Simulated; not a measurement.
# ThGe2 (AlB2 type): from the first guess to the electronic structure, part 4 of 4

Task: find the zero-pressure cell of ThGe2 (AlB2 type) and describe its electrons. The start comes from a prototype table, not from a measured structure.

DFT PBEsol, scalar-relativistic, plane waves, PAW. The steps go on from the part before.

## Step 12: Bands and density of states at the final cell

input.yaml

```yaml
crystal:
  lattice:
    - [4.3779523034, 0.0, 0.0]
    - [-2.1889761517, 3.7914179113, 0.0]
    - [0.0, 0.0, 3.9972209263]
  atoms:
    - { symbol: Th, position: [0.0, 0.0, 0.0] }
    - { symbol: Ge, position: [0.3333333333, 0.6666666667, 0.5] }
    - { symbol: Ge, position: [0.6666666667, 0.3333333333, 0.5] }
basis:
  ecutwfc: 420
  ecutrho_ratio: 4
kpoints:
  mp_grid: { grid: [8, 8, 8] }
  band_path:
    path:
      - [[0.0, 0.0, 0.0], [0.5, 0.0, 0.0], [0.33333333, 0.33333333, 0.0], [0.0, 0.0, 0.0], [0.0, 0.0, 0.5], [0.5, 0.0, 0.5], [0.33333333, 0.33333333, 0.5], [0.0, 0.0, 0.5]]
      - [[0.5, 0.0, 0.5], [0.5, 0.0, 0.0]]
      - [[0.33333333, 0.33333333, 0.5], [0.33333333, 0.33333333, 0.0]]
    npoints: 14
hamiltonian:
  xc: pbesol
scf:
  occupations: { method: gaussian, width: 0.05 }
  n_extra_bands: 13
output:
  forces: true
  stress: true
  eigenvalues: true
  populations: true
  hubbard: { sites: [{ species: Th, l: f }] }
  dos: { projected: true, de: 0.02, nscf_kmesh: { grid: [12, 12, 12] } }
  bader: false
  write_density: true
  write_potential: true
  elf: true
  volumetric_format: npy
```

The run is started by

```console
$ dft run input.yaml --threads 4 --pin off --max-ram 4096MiB --backend cpu --events-out ev --progress --plain --runs-dir out
```

Output:

```text
Warning: RAYON_NUM_THREADS=4 ignored (pool sized by the plan → 4); use --threads N
Th: projections on atomic orbitals take those of the free atom [Xe 4f14 5d10] 5f0 6s2 6p6 6d2 7s2, of charge +0.00 (hamiltonian.pseudopotentials.projection_atoms); the dataset's partial waves leave at most 9.8e-5 of an orbital's norm unspanned inside its sphere
scf.n_extra_bands = 13 over 20 filled bands (N_el = 40.0): the run solves 33 bands
Engine: dft, aarch64-unknown-linux-gnu
Pseudopotentials: kind: paw
Pseudopotential: Th, paw, valence charge 12, recommended cutoff 420 eV (normal), Th.paw
Pseudopotential: Ge, paw, valence charge 14, recommended cutoff 420 eV (normal), Ge.paw
Functional definition: PBEsol
  exchange = pbesol_x
  correlation = pbesol_c
Crystal: 3 atoms, lattice volume = 66.348 Å³
Basis set: ecut = 420 eV, 1315 PW (Γ), exchange–correlation on 60×60×54 points (8 copies of the dense FFT grid, shifted against one another)
Bands: 33, of which v1, the nominal top of the filled ones, is band 20 counted from 1 (19 counted from 0)
Symmetry: 24 space group operations
Space group: P6/mmm (ITA 191), of the structure as read, at distance tolerance 4.0e-5 Å
k-points: 50 of 512
Non-local potential: Th, projectors of the file, l = 0: 3, l = 1: 2, l = 2: 2, l = 3: 3
Non-local potential: Ge, projectors of the file, l = 0: 2, l = 1: 2, l = 2: 3, l = 3: 1
PAW form: soft (Blöchl's): semilocal exchange-correlation on the pseudo side does not see the compensation charge
PAW frozen core: Th, regenerated for the run's functional, and the local potential with it (the file was generated under x = pbe(κ = 0.804, μ = 0.2195149727645171), c = pbe(β = 0.06672455060314922))
PAW frozen core: Ge, regenerated for the run's functional, and the local potential with it (the file was generated under x = pbe(κ = 0.804, μ = 0.2195149727645171), c = pbe(β = 0.06672455060314922))
PAW one-centre angular grid: Th, 590 points (default); XC on 64 Gauss nodes
PAW one-centre angular grid: Ge, 590 points (default); XC on 64 Gauss nodes
Initial density: superposition of atomic densities (neutral atoms: chi_scale 0, normalization atom), corrected by the library's trained network
Initial wavefunctions: pseudopotential atomic-orbital guess
Functional: x = pbesol(κ = 0.804, μ = 0.12345679012345678), c = pbesol(β = 0.046)
SCF iter   1: F=—  HF=-21564.846218 eV  |F-HF|=—  |Δ(HF+E_count)|=         —  Δρ=3.78e-3  dr2=1.77e-2  ethr=1.77e-3  ⟨swp⟩=5.5  Hψ=6550  notcnv=0  defer=55
preconditioner: auto → Kerker (q_TF=auto, 2.508 Å⁻¹)  [metal: Δε(μ)=0.048 eV  Ē_g=20.089 eV  σ=0.050 eV  W_gap=0.47  n_scr=20 (ndim 8)  ℏωp=28.1 eV  f_vac=0.000  D(μ)=1.41/eV (n_scr^D=8)]
SCF iter   2: F=—  HF=-21564.842069 eV  |F-HF|=—  |Δ(HF+E_count)|=   4.15e-3  Δρ=2.40e-3  dr2=7.42e-3  ethr=4.42e-5  ⟨swp⟩=2.0  Hψ=2307  notcnv=0  defer=116
SCF iter   3: F=—  HF=-21564.840043 eV  |F-HF|=—  |Δ(HF+E_count)|=   2.03e-3  Δρ=8.97e-4  dr2=4.46e-4  ethr=1.86e-5  ⟨swp⟩=2.0  Hψ=2718  notcnv=0  defer=116
SCF iter   4: F=—  HF=-21564.839702 eV  |F-HF|=—  |Δ(HF+E_count)|=   3.41e-4  Δρ=3.14e-4  dr2=1.53e-4  ethr=1.11e-6  ⟨swp⟩=2.0  Hψ=2340  notcnv=0  defer=116
SCF iter   5: F=—  HF=-21564.839664 eV  |F-HF|=—  |Δ(HF+E_count)|=   3.77e-5  Δρ=2.04e-4  dr2=4.16e-5  ethr=3.83e-7  ⟨swp⟩=1.8  Hψ=1475  notcnv=0  defer=116
SCF iter   6: F=—  HF=-21564.839602 eV  |F-HF|=—  |Δ(HF+E_count)|=   6.26e-5  Δρ=8.56e-5  dr2=3.92e-6  ethr=1.04e-7  ⟨swp⟩=2.0  Hψ=2347  notcnv=0  defer=116
SCF iter   7: F=-21564.839598 eV  HF=-21564.839598 eV  |F-HF|=6.34e-8  |Δ(HF+E_count)|=   3.08e-6  Δρ=8.35e-6  dr2=9.48e-8  ethr=2.50e-10  ⟨swp⟩=11.7  Hψ=11474  notcnv=0
SCF 1 converged in 7 iterations: F = -21564.839598 eV  dr2 = 9.48e-8
NSCF: frozen V_eff on 129 k-points
NSCF: frozen V_eff on 133 k-points
SCF converged after 7 iterations
Free energy (F): -21564.839598 eV
Harris-Foulkes:  -21564.839598 eV  (|F-HF|=6.34e-8)
Internal energy: -21564.837811 eV  (E = F + TS)
E sigma→0 (E₀):  -21564.838705 eV
Entropy (-TS):   -0.001787 eV (-0.596 meV/atom)
Fermi energy:    13.988405 eV
--- Per-component energies (eV) ---
  E_band       = -167.819629
  E_kinetic    = 450.543727
  E_local      = -4966.082025  (includes V_loc(G=0)·N_el)
  E_nonlocal   = 998.988456
  E_hartree    = 2164.979885
  E_xc         = -538.206197
  E_vxc        = -310.242057  (∫ρ·V_xc dr)
  E_paw        = -15830.443503  (= ΣΔE_a)
  E_vpaw       = -670.984412  (= ΣTr[D̂ρ^β])
  E_aug_tail   = 0.000622  (compensation charges beyond the density's cutoff)
  E_ewald      = -3846.591977
  E_core_change = 1.973201  (= ΣΔE_core)
  E_smearing   = -0.001787  (= −TS)
  E_closure    = 0.000000  (closes the sum)
  Σ components = -21564.839598   (vs F -21564.839598, Δ=0.00e0)
--- Forces (eV/Å), atoms counted from 1 ---
  atom   1  Th     0.00000000    -0.00000000     0.00000000
  atom   2  Ge     0.00000000     0.00000000     0.00000000
  atom   3  Ge     0.00000000     0.00000000     0.00000000
  max |Σ_I F_I| component: 1.85e-16 eV/Å
--- Stress (GPa, compression-positive) ---
        0.001857       0.000000      -0.000000
        0.000000       0.001857      -0.000000
       -0.000000      -0.000000      -0.003748
  P = ⅓ Tr σ = -0.0000 GPa (-0.000 kbar)
--- Band table (eV; the first three rows and the last of 50) ---
  k-point 0: bands = ["-25.7709", "-10.4928", "-10.4928", "-10.4303", "-10.4132", "-10.4132", "-10.3970", "-10.3970", "-10.3176", "-10.3176", "-10.2643", "-3.5952", "-3.5952", "-3.5003", "1.9551", "10.1892", "10.5104", "10.5104", "12.4476", "12.5625", "14.5265", "14.5265", "15.7816", "15.7816", "16.3935", "16.4808", "16.8107", "16.8107", "17.2473", "17.4237", "18.2104", "18.2104", "18.3142"]
  k-point 1: bands = ["-25.7678", "-10.4928", "-10.4928", "-10.4296", "-10.4136", "-10.4136", "-10.3966", "-10.3966", "-10.3182", "-10.3182", "-10.2635", "-3.6316", "-3.5844", "-3.5844", "2.1758", "10.2918", "10.6088", "10.6088", "11.3601", "13.2871", "14.1373", "14.1373", "15.6544", "15.6544", "16.1096", "16.3957", "16.5729", "16.5729", "17.1798", "17.9923", "17.9923", "18.4832", "18.7137"]
  k-point 2: bands = ["-25.7604", "-10.4927", "-10.4927", "-10.4279", "-10.4145", "-10.4145", "-10.3955", "-10.3955", "-10.3198", "-10.3198", "-10.2615", "-3.9199", "-3.5580", "-3.5580", "2.7185", "9.9821", "10.5792", "10.8795", "10.8795", "13.4074", "13.4074", "14.2043", "15.2427", "15.2427", "15.2463", "16.4012", "16.4288", "16.4288", "17.3329", "17.4586", "17.4586", "18.6345", "20.5905"]
  k-point 49: bands = ["-25.7377", "-10.6006", "-10.5042", "-10.4720", "-10.4285", "-10.3815", "-10.3621", "-10.3045", "-10.2978", "-10.2902", "-10.2769", "-4.0122", "-3.8244", "-3.7177", "4.2644", "5.1084", "10.3736", "11.3056", "11.6771", "14.2362", "15.0385", "15.0741", "15.6979", "16.1874", "16.2201", "16.2826", "17.0132", "17.2611", "17.5463", "18.5790", "19.3449", "19.7963", "20.2958"]
--- Löwdin populations: 3 sites ---
  site symbol       q [e]
     0     Th     11.7713
     1     Ge     14.0705
     2     Ge     14.0705
  spilling = 0.002190 (of n_electrons = 40.000000)
--- Occupation matrices: 1 shell (Löwdin-built; ε = 2.00e-2, provisional) ---
  Th0 f_5F: site group D6h (6/mmm)
  Th0 f_5F -      Tr n = 0.3000  λ = 0.014 0.033 0.033 0.039 0.047 0.067 0.067  [7× z3 0.14 E1u(0.29)]
  Tr n, λ and their labels are of the run-group-symmetrised matrices; stabiliser: 48 of 48 elements of G0×{1,Θ} (closed), max defect 1.5e-16 at τ = 4.2e-3
```

Run time: 10 s. Hardware: 4 threads of Arm Neoverse N1, shared host; peak memory 0.48 GiB.

This gives: volume 22.116 Å³/atom, pressure 0.00 GPa, no gap.

Band energies at the corners of the path (eV from the Fermi level), the three nearest on each side:

| point | filled | empty |
| --- | --- | --- |
| Γ | -3.48 -1.54 -1.43 | 0.54 0.54 1.79 |
| M | -3.35 -2.94 -2.08 | 0.20 1.13 1.56 |
| K | -5.72 -1.33 -1.33 | 0.07 0.07 0.42 |
| A | -1.34 -1.34 -0.01 | 0.40 0.40 1.49 |
| L | -3.44 -1.99 -0.04 | 1.63 1.66 1.80 |
| H | -3.52 -2.44 -2.44 | 0.66 0.66 0.90 |

Bands that cross the Fermi level on the path (counted from 0), with the number of crossings: 19: 7, 20: 5, 21: 5.

The density of states, summed over windows 1 eV wide (Fermi level at zero):

```
from  to  total  Th 5f  Th 6d  Ge 4p  Ge 4s
  -7  -6   0.34   0.01   0.05   0.11   0.17
  -6  -5   0.31   0.01   0.04   0.14   0.10
  -5  -4   1.26   0.03   0.19   0.83   0.07
  -4  -3   1.34   0.04   0.24   0.93   0.04
  -3  -2   1.84   0.06   0.56   1.05   0.05
  -2  -1   1.65   0.10   0.73   0.68   0.10
  -1   0   1.83   0.31   0.58   0.62   0.22
   0   1   2.08   0.78   0.60   0.49   0.12
   1   2   4.83   3.68   0.58   0.30   0.08
   2   3   8.56   6.88   1.08   0.23   0.25
   3   4   3.77   1.28   1.45   0.51   0.22
```

Below -7 eV the file holds 2.1 more states, down to its end at -10 eV.

The projection uses the shells of the potentials' files: it has no valence p orbitals on Th, so such weight is missing from the shares.

The shells' filling, with natural orbitals sorted by occupation:

| shell | channel | electrons | over 0.8 | 0.2 to 0.8 | under 0.2 |
| --- | --- | --- | --- | --- | --- |
| Th 5f (atom 1) | each spin | 0.30 | 0 | 0 | 7 |

Density in a lattice plane of the grid's cell (edges 4.38 and 4.38 Å, at 0.500 of the third edge), which holds Ge.

Ten even steps from '0' (0.11 e/Å³) to '9' (44.31 e/Å³):
```
000000000000000000000000
000000000000000000000000
000000000000000000000000
000000000110000000000000
000000013421000000000000
000000158831000000000000
000001389620000000000000
000001354200000000000000
000000111000000000000000
000000000000000000000000
000000000000000011100000
000000000000000245310000
000000000000002698310000
000000000000013885100000
000000000000012431000000
000000000000001100000000
000000000000000000000000
000000000000000000000000
000000000000000000000000
000000000000000000000000
```
Columns run along the first of these edges and rows up along the second, over one cell in 24 and 20 even steps from the bottom left corner. Atoms in the plane (fractional): Ge at (0.33, 0.67), Ge at (0.67, 0.33).

ELF in the same plane.

Ten even steps from ' ' (0.02) to '@' (0.48):
```
====++****##%%@@@@@@@@%%%%@@@@@@@@%%##**++++====
++++**##%%@@@@@@%%%%######%%%%@@@@%%##**++++++++
++**##%%@@@@%%####******####%%@@@@%%##****++++++
**##%%@@@@%%##++==::::--++##%%@@@@%%####********
##%%@@@@%%##==::      ::++##%%@@@@%%############
%%@@@@%%##==..        ::++##%%@@@@%%%%%%@@@@%%%%
@@@@%%##++::        ..==##%%@@@@@@@@@@@@@@@@@@@@
@@@@%%##++::      ..--**##%%@@@@@@%%%%%%%%%%@@@@
@@@@%%##++--....::==**%%%%@@@@%%%%########%%%%@@
@@@@%%##**++++++**##%%@@@@@@%%##**++++++**##%%@@
@@@@%%%%########%%%%@@@@%%%%**==::....--++##%%@@
@@@@@@%%%%%%%%%%@@@@@@%%##**--..      ::++##%%@@
@@@@@@@@@@@@@@@@@@@@@@%%##==..        ::++##%%@@
%%%%%%@@@@%%%%%%@@@@%%##++::        ..==##%%@@@@
##############%%@@@@%%##++::      ::==##%%@@@@%%
**********####%%@@@@%%##++--::::==++##%%@@@@%%##
++++++++****##%%@@@@%%####******####%%@@@@%%##**
++++++++++**##%%@@@@%%%%######%%%%@@@@@@%%##**++
======++++**##%%@@@@@@@@%%%%@@@@@@@@%%##****++==
====++++**####%%@@@@@@@@@@@@@@@@@@%%####**++++==
```
Columns run along the first of these edges and rows up along the second, over one cell in 24 and 20 even steps from the bottom left corner. Atoms in the plane (fractional): Ge at (0.33, 0.67), Ge at (0.67, 0.33).

Both are smooth fields of the valence electrons: close to the nuclei they are not physical.

Outside the cores ELF peaks at 0.64 beside Ge, off the lines to its neighbours, 1.2 Å from Ge; 0.49 on the Ge–Ge line, 1.3 Å from Ge.

ELF in the plane through atom 1 (Th) and two of its nearest Ge neighbours, 7.2 Å on a side, that atom in the middle and its first bond to the right.

Values, 10 rows by 13 columns:
```
0.37 0.43 0.45 0.45 0.32 0.22 0.21 0.16 0.13 0.15 0.20 0.24 0.26
0.38 0.42 0.15 0.27 0.46 0.38 0.42 0.36 0.25 0.21 0.17 0.19 0.18
0.38 0.39 0.05 0.18 0.48 0.33 0.28 0.27 0.35 0.44 0.32 0.22 0.23
0.46 0.47 0.45 0.46 0.27 0.27 0.46 0.27 0.14 0.35 0.43 0.45 0.46
0.19 0.10 0.41 0.33 0.35 0.77 0.24 0.79 0.35 0.35 0.43 0.10 0.18
0.18 0.10 0.43 0.35 0.35 0.79 0.24 0.77 0.35 0.33 0.41 0.10 0.19
0.46 0.45 0.43 0.35 0.14 0.27 0.46 0.27 0.27 0.46 0.45 0.47 0.46
0.23 0.22 0.32 0.44 0.35 0.27 0.28 0.33 0.48 0.18 0.05 0.39 0.38
0.18 0.19 0.17 0.21 0.25 0.36 0.42 0.38 0.46 0.27 0.15 0.42 0.38
0.26 0.24 0.20 0.15 0.13 0.16 0.21 0.22 0.32 0.45 0.45 0.43 0.37
```
Atoms in the plane (Å from the middle): Ge (-3.2, 0.0), Ge (2.2, -2.3), Ge (-2.2, 2.3), Th (0.0, 0.0), Ge (3.2, 0.0).

## Step 13: What came out

What follows sums up all 4 parts. Changes of volume or cell count from the first structure of part 1.

```
                     quantity                                                                       value
                  space group                                                            P6/mmm (No. 191)
            conventional cell  a = 4.378 Å, b = 4.378 Å, c = 3.997 Å, α = 90.00°, β = 90.00°, γ = 120.00°
                       volume                                                              22.116 Å³/atom
                     pressure                                                                    0.00 GPa
                          gap                                                                none (metal)
    states at the Fermi level     about 2.1 (mean within 0.5 eV; 1.4 at the level itself) per eV per cell
highest ELF outside the cores                                                   0.64, about 1.2 Å from Ge
```

What this shows: Over the 9 runs shown the cell moved from 27.18 to 22.12 Å³/atom, a change of -18.6 %, where the pressure is zero within 0.01 GPa. Relaxing shape and atoms at fixed volume gained 114 meV/atom in step 3. Bands cross the Fermi level, so it is a metal at this level; the largest share of the states at the Fermi level is Ge 4p (33 % of the projected weight, then Th 6d with 29 %). Spin–orbit coupling is left out, though the cell holds Th; in elements this heavy it can shift levels and gaps by tenths of an eV.
